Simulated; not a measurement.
# Cu6Mo: what a guessed cell relaxes into

Where does this trial cell of Cu6Mo go when cell and atoms are let free?

Computed with an electronic-structure code (DFT PBE, scalar-relativistic, plane waves, PAW, unless a step's input says otherwise).

## 1. Starting point

Symmetry: Pm-3m, No. 221, cubic system. The conventional cell has a = 4.768 Å, b = 4.768 Å, c = 4.768 Å, α = 90.00°, β = 90.00°, γ = 90.00°. Cu (site symmetry 4mm) has 5 Cu at 1.96 to 2.00 Å as nearest neighbours. Mo (site symmetry m-3m) is surrounded by 24 Cu at 3.52 Å.

Coordinates:

```cif
data_structure
_symmetry_space_group_name_H-M 'P 1'
_symmetry_Int_Tables_number 1
_cell_length_a 4.7680
_cell_length_b 4.7680
_cell_length_c 4.7680
_cell_angle_alpha 90.000
_cell_angle_beta 90.000
_cell_angle_gamma 90.000
_cell_volume 108.40
loop_
_atom_site_label
_atom_site_type_symbol
_atom_site_fract_x
_atom_site_fract_y
_atom_site_fract_z
_atom_site_occupancy
Cu1 Cu 0.21000 0.50000 0.50000 1
Cu2 Cu 0.50000 0.21000 0.50000 1
Cu3 Cu 0.79000 0.50000 0.50000 1
Cu4 Cu 0.50000 0.79000 0.50000 1
Cu5 Cu 0.50000 0.50000 0.21000 1
Cu6 Cu 0.50000 0.50000 0.79000 1
Mo1 Mo 0.00000 0.00000 0.00000 1
```

Recipe of the guess: species swapped into a database cell of SiB6 (Pm-3m, No. 221), with Mo on the Si sites and Cu on the B sites. Lengths come from tabulated atomic sizes and are only a guess.

## 2. A first look at the guess

Contents of input.yaml:

```yaml
crystal:
  lattice:
    - [4.76800393, 0.0, 0.0]
    - [0.0, 4.76800393, 0.0]
    - [0.0, 0.0, 4.76800393]
  atoms:
    - { symbol: Cu, position: [0.20999999, 0.5, 0.5] }
    - { symbol: Cu, position: [0.5, 0.20999999, 0.5] }
    - { symbol: Cu, position: [0.79000001, 0.5, 0.5] }
    - { symbol: Cu, position: [0.5, 0.79000001, 0.5] }
    - { symbol: Cu, position: [0.5, 0.5, 0.20999999] }
    - { symbol: Cu, position: [0.5, 0.5, 0.79000001] }
    - { symbol: Mo, position: [0.0, 0.0, 0.0] }
basis:
  ecutwfc: 420
kpoints:
  mp_grid: { grid: [4, 4, 4] }
hamiltonian:
  xc: pbe
scf:
  occupations: { method: gaussian, width: 0.1 }
  lower_state_search: "off"
output:
  forces: true
  stress: true
  eigenvalues: true
```

Command:

```sh
> dft run input.yaml --threads 1 --pin off --max-ram 2560MiB --backend cpu --events-out ev --progress --plain --runs-dir out
```

Output (excerpt; [...] marks lines left out):

```text
Warning: RAYON_NUM_THREADS=1 ignored (pool sized by the plan → 1); use --threads N
[...]
Pseudopotentials: kind: paw
Pseudopotential: Cu, paw, valence charge 19, recommended cutoff 420 eV (normal), Cu.paw
Pseudopotential: Mo, paw, valence charge 14, recommended cutoff 420 eV (normal), Mo.paw
Functional definition: PBE
[...]
Crystal: 7 atoms, lattice volume = 108.395 Å³
Basis set: ecut = 420 eV, 2103 PW (Γ), exchange–correlation on 64×64×64 points (8 copies of the dense FFT grid, shifted against one another)
Bands: 77, of which v1, the nominal top of the filled ones, is band 64 counted from 1 (63 counted from 0)
Symmetry: 48 space group operations
Space group: Pm-3m (ITA 221), of the structure as read, at distance tolerance 4.8e-5 Å
[...]
Free energy (F): -44684.328215 eV
[...]
E sigma→0 (E₀):  -44684.297410 eV
Entropy (-TS):   -0.061609 eV (-8.801 meV/atom)
Fermi energy:    13.106816 eV
[...]
--- Forces (eV/Å), atoms counted from 1 ---
  atom   1  Cu   -12.51853242    -0.00000000    -0.00000000
  atom   2  Cu     0.00000000   -12.51853242     0.00000000
  atom   3  Cu    12.51853242     0.00000000     0.00000000
  atom   4  Cu    -0.00000000    12.51853242     0.00000000
  atom   5  Cu    -0.00000000     0.00000000   -12.51853242
  atom   6  Cu    -0.00000000     0.00000000    12.51853242
  atom   7  Mo    -0.00000000    -0.00000000     0.00000000
[...]
--- Stress (GPa, compression-positive) ---
       68.940083       0.000000       0.000000
       -0.000000      68.940083       0.000000
        0.000000       0.000000      68.940083
  P = ⅓ Tr σ = 68.9401 GPa (689.401 kbar)
--- Band table (eV; the first three rows and the last of 10) ---
[...]
```

Run time: 4.7 s. Hardware: 1 thread of Arm Neoverse V2, shared host; peak memory 0.39 GiB.

From the probe: pressure 68.9 GPa, largest force 12.52 eV/Å, gap on this mesh none (metal). A cheap, loose relaxation comes first.

(Continued in part 2 of 3.)
